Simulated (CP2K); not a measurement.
**SnH3F (SMILES [F][SnH3]): MNDO**

What is the vertical ionisation energy of SnH3F at MNDO? 

The results are computed with CP2K 2026.2.

1 further run of the same task is left out (it didn't finish).

## Step 1: Starting point

The species is SnH3F (5 atoms), meant as a singlet with charge 0. SMILES: `[F][SnH3]`. The coordinates come from a PBE0-D4/def2-TZVP relaxation.

Bond lengths: F1–Sn2 1.926 Å, Sn2–H3 1.701 Å, Sn2–H4 1.701 Å, Sn2–H5 1.701 Å. Angles: F1–Sn2–H3 104.7°, F1–Sn2–H4 104.7°, F1–Sn2–H5 104.7°, H3–Sn2–H4 113.8°, H3–Sn2–H5 113.8°, H4–Sn2–H5 113.8°.

## Step 2: Energy and forces at MNDO

The input, gas.inp:

```
&GLOBAL
    PROJECT_NAME gas
    RUN_TYPE ENERGY_FORCE
    PRINT_LEVEL MEDIUM
&END GLOBAL

&FORCE_EVAL
    METHOD QS
    &DFT
        &QS
            METHOD MNDO
            EPS_DEFAULT 1.0E-10
            &SE
                &COULOMB
                    CUTOFF [angstrom] 50
                    RC_RANGE [angstrom] 0
                &END COULOMB
                &EXCHANGE
                    CUTOFF [angstrom] 50
                    RC_RANGE [angstrom] 0
                &END EXCHANGE
            &END SE
        &END QS
        &POISSON
            PERIODIC NONE
            POISSON_SOLVER ANALYTIC
        &END POISSON
        &SCF
            SCF_GUESS ATOMIC
            EPS_SCF 1.0E-07
            MAX_SCF 100
            &DIAGONALIZATION
                ALGORITHM STANDARD
            &END DIAGONALIZATION
            &MIXING
                METHOD DIRECT_P_MIXING
                ALPHA 0.4
            &END MIXING
        &END SCF
        &PRINT
            &MOMENTS
                PERIODIC F
                REFERENCE COM
                MAX_MOMENT 1
            &END MOMENTS
            &MO ON
                ENERGIES T
                OCCUPATION_NUMBERS T
                NDIGITS 6
                &EACH
                    QS_SCF 0
                &END EACH
                ADD_LAST NUMERIC
            &END MO
            &HIRSHFELD OFF
            &END HIRSHFELD
        &END PRINT
    &END DFT
    &SUBSYS
        &CELL
            ABC 18.7 18.6 18.7
            PERIODIC NONE
        &END CELL
        &COORD
            F     -1.285000     0.718300     1.005000
            Sn     0.100400    -0.065900    -0.079000
            H     -0.528400    -0.054800    -1.659100
            H      0.318900    -1.626500     0.560600
            H      1.444100     0.955200     0.131000
        &END COORD
        &TOPOLOGY
            &CENTER_COORDINATES
            &END CENTER_COORDINATES
        &END TOPOLOGY
    &END SUBSYS
    &PRINT
        &FORCES ON
        &END FORCES
    &END PRINT
&END FORCE_EVAL
```

The run is started by

```sh
OMP_NUM_THREADS=1 cp2k.psmp -i gas.inp > gas.out 2>&1
```

What it wrote (excerpt; [...] marks lines left out):

```text
CP2K| version string:                                       CP2K version 2026.2
[...]
 GLOBAL| Method name                                                        CP2K
[...]
 GLOBAL| Run type                                                   ENERGY_FORCE
[...]
                             - Atoms:                                          5
[...]
                             - Spherical basis functions:                     11
[...]
 Number of electrons:                                                         14
[...]
     1 P_Mix/Diag. 0.40E+00    0.0     0.70373452       -20.4611222661 -2.05E+01
[...]
    16 DIIS/Diag.  0.21E-07    0.0     0.00000002       -22.6343746996 -6.39E-14
  *** SCF run converged in    16 steps ***
  Core-core repulsion energy [eV]:                            384.52473327019010
  Core Hamiltonian energy [eV]:                             -1021.42211332477643
  Two-electron integral energy [eV]:                           41.96944350157836
  Electronic energy [eV]:                                   -1000.43739157398716
  Total energy [eV]:                                         -615.91265830379712
  Atomic reference energy [eV]:                               615.45481608242324
  Heat of formation [kcal/mol]:                               -10.55809328197008
[...]
 SE_DIPOLE| Moment [Debye]         -2.20826502       1.24992014       1.72757498
 SE_DIPOLE| Derivative [a.u.]       0.00000000       0.00000000       0.00000000
 ENERGY| Total FORCE_EVAL ( QS ) energy [hartree]            -22.634374699594687
 FORCES| Atomic forces [hartree/bohr]
 FORCES|   Atom     x               y               z               |f|
 FORCES|      1  9.32586954E-03 -5.27862614E-03 -7.29417777E-03   1.29630539E-02
 FORCES|      2  8.16904499E-03 -4.62767814E-03 -6.39832103E-03   1.13616554E-02
 FORCES|      3  1.07674158E-02 -5.05920360E-06  2.81656923E-02   3.01536647E-02
 FORCES|      4 -4.19539356E-03  2.77538586E-02 -1.10301120E-02   3.01586036E-02
 FORCES|      5 -2.40669368E-02 -1.78424952E-02 -3.44308151E-03   3.01567056E-02
 FORCES| Sum     5.55111512E-17 -1.17961196E-16 -9.02056208E-17
 FORCES| Total atomic force                                       1.58535125E-16
[...]
```

Run time: 0.46 s. Hardware: 1 thread of Arm Neoverse N1, shared host; peak memory 0.14 GiB.

## Step 3: The doublet cation at the same level

The input, mol.inp:

```
&FORCE_EVAL
 METHOD QUICKSTEP
 &DFT
  CHARGE 1
  MULTIPLICITY 2
  UKS T
  ! Quickstep
  &QS
   METHOD MNDO
   EPS_DEFAULT 1.0E-10
   &SE
    &COULOMB
     CUTOFF [angstrom] 50
     RC_RANGE [angstrom] 0
    &END
    &EXCHANGE
     CUTOFF [angstrom] 50
     RC_RANGE [angstrom] 0
    &END
   &END
  &END
  ! cluster boundary conditions
  &POISSON
   PERIODIC NONE
   POISSON_SOLVER ANALYTIC
  &END
  &SCF
   SCF_GUESS ATOMIC
   EPS_SCF 1.0E-07
   MAX_SCF 30
   &OT ON
    MINIMIZER DIIS
    PRECONDITIONER FULL_ALL
   &END
   &OUTER_SCF
    EPS_SCF 1.0E-07
    MAX_SCF 10
   &END
  &END
  ! extra output
  &PRINT
   &MOMENTS
    PERIODIC F
    REFERENCE COM
    MAX_MOMENT 1
   &END
   &MO_CUBES
    NLUMO 1
    NHOMO -1
    WRITE_CUBE F
   &END
   &HIRSHFELD OFF
   &END
  &END
 &END
 ! atoms, cell and kinds
 &SUBSYS
  &CELL
   ABC [angstrom] 18.7 18.6 18.7
   PERIODIC NONE
  &END
  &COORD
   F     -1.285000     0.718300     1.005000
   Sn     0.100400    -0.065900    -0.079000
   H     -0.528400    -0.054800    -1.659100
   H      0.318900    -1.626500     0.560600
   H      1.444100     0.955200     0.131000
  &END
  &TOPOLOGY
   &CENTER_COORDINATES
   &END
  &END
 &END
 ! extra output
 &PRINT
  &FORCES ON
  &END
 &END
&END
&GLOBAL
 PROJECT_NAME mol
 RUN_TYPE ENERGY_FORCE
 PRINT_LEVEL MEDIUM
&END
```

The run is started by

```sh
OMP_NUM_THREADS=1 cp2k.psmp mol.inp > mol.out
```

What it wrote (excerpt; [...] marks lines left out):

```text
CP2K| version string:                                       CP2K version 2026.2
[...]
 GLOBAL| Method name                                                        CP2K
[...]
 GLOBAL| Run type                                                   ENERGY_FORCE
[...]
                             - Atoms:                                          5
[...]
                             - Spherical basis functions:                     11
[...]
 Number of electrons:                                                          7
[...]
     1 OT DIIS     0.15E+00    0.0     0.29650191       -20.2415912995 -2.02E+01
[...]
    20 OT SD       0.15E+00    0.0     0.00000004       -22.2018159547 -2.78E-11
  *** SCF run converged in    20 steps ***
  Core-core repulsion energy [eV]:                            384.52473327019010
  Core Hamiltonian energy [eV]:                              -960.04201814176929
  Two-electron integral energy [eV]:                          -57.24970276882355
  Electronic energy [eV]:                                    -988.66686952618113
  Total energy [eV]:                                         -604.14213625599086
  Atomic reference energy [eV]:                               615.45481608242324
  Heat of formation [kcal/mol]:                               260.87661491360848
[...]
 SE_DIPOLE| Moment [Debye]         -0.22944277      -0.35249903       0.45331271
 SE_DIPOLE| Derivative [a.u.]       0.00000000       0.00000000       0.00000000
 *** WARNING in qs_scf_post_se.F:140 :: Printing of MO cube files not ***
 *** implemented for Semi-Empirical method.                           ***
 ENERGY| Total FORCE_EVAL ( QS ) energy [hartree]            -22.201815954701232
 FORCES| Atomic forces [hartree/bohr]
 FORCES|   Atom     x               y               z               |f|
 FORCES|      1 -5.20174361E-03  4.37470376E-03  3.25570573E-03   7.53629812E-03
 FORCES|      2  2.49990063E-02 -3.00136646E-02 -1.05391837E-02   4.04579383E-02
 FORCES|      3  2.67600059E-03  6.13388264E-03  1.45794529E-02   1.60420056E-02
 FORCES|      4 -6.85699210E-03  2.27384452E-02 -5.28716967E-03   2.43312432E-02
 FORCES|      5 -1.56162712E-02 -3.23336705E-03 -2.00880530E-03   1.60735151E-02
 FORCES| Sum    -7.97972799E-17  1.04083409E-16  2.49800181E-16
 FORCES| Total atomic force                                       2.82136655E-16
[...]
```

Wall time 2.1 s (1 thread of Arm Neoverse N1, shared host); peak memory 0.14 GiB.

## Step 4: Outcome

Level: MNDO.

```
                                                 quantity           value
                              singlet SnH3F: total energy    -22.63437 Eh
                             singlet SnH3F: dipole moment          3.07 D
                               singlet SnH3F: HOMO energy       -12.24 eV
 singlet SnH3F: heat of formation at this unrelaxed shape  -10.6 kcal/mol
                  singlet SnH3F: largest force on an atom      1.551 eV/Å
                             doublet cation: total energy    -22.20182 Eh
doublet cation: heat of formation at this unrelaxed shape  260.9 kcal/mol
                 doublet cation: largest force on an atom      2.080 eV/Å
       vertical ionisation energy (to the doublet cation)       11.771 eV
```

In words: The vertical ionisation energy comes to 11.77 eV (271 kcal/mol). The largest force (singlet SnH3F) is 1.55 eV/Å: the shape isn't a stationary point for this species at this level.
